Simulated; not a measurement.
# LiZn3: the cost of one run

Method: DFT PBE, scalar-relativistic, plane waves, PAW.

## 1. Starting point

The structure is cubic, space group Fm-3m (No. 225). The conventional cell has a = 6.022 Å, b = 6.022 Å, c = 6.022 Å, α = 90.00°, β = 90.00°, γ = 90.00°. Li (site symmetry m-3m) is surrounded by 8 Zn at 2.61 Å. Zn (site symmetry -43m) is surrounded by 4 Li at 2.61 Å and 4 Zn at 2.61 Å. Zn (site symmetry m-3m) has 8 Zn at 2.61 Å as nearest neighbours.

Structure file:

```
Li Zn
1.0
     0.00000    3.01111    3.01111
     3.01111    0.00000    3.01111
     3.01111    3.01111    0.00000
Li Zn
1 3
Direct
  0.00000 0.00000 0.00000
  0.25000 0.25000 0.25000
  0.75000 0.75000 0.75000
  0.50000 0.50000 0.50000
```

The structure comes from the Materials Project (structure only).

## 2. Ground state at the listed geometry

The input, input.yaml:

```yaml
crystal:
  lattice:
    - [0.0, 3.01111119, 3.01111119]
    - [3.01111119, 0.0, 3.01111119]
    - [3.01111119, 3.01111119, 0.0]
  atoms:
    - { symbol: Li, position: [0.0, 0.0, 0.0] }
    - { symbol: Zn, position: [0.25, 0.25, 0.25] }
    - { symbol: Zn, position: [0.75, 0.75, 0.75] }
    - { symbol: Zn, position: [0.5, 0.5, 0.5] }
basis:
  ecutwfc: 420
  fft_grid_basis: typed
kpoints:
  mp_grid: { grid: [10, 10, 10] }
hamiltonian:
  xc: pbe
scf:
  occupations: { method: gaussian, width: 0.05 }
output:
  forces: true
  stress: true
  eigenvalues: true
  bader: true
  write_density: true
  volumetric_format: npy
  elf: true
```

The run is started by

```
dft run input.yaml --threads 1 --pin off --max-ram 2560MiB --backend cpu --events-out ev --progress --plain --runs-dir out
```

Q: Estimate wall time and peak memory on 1 thread of Intel Xeon Platinum 8559C (Emerald Rapids), shared host.

About 29 s, with a peak of 0.41 GiB.
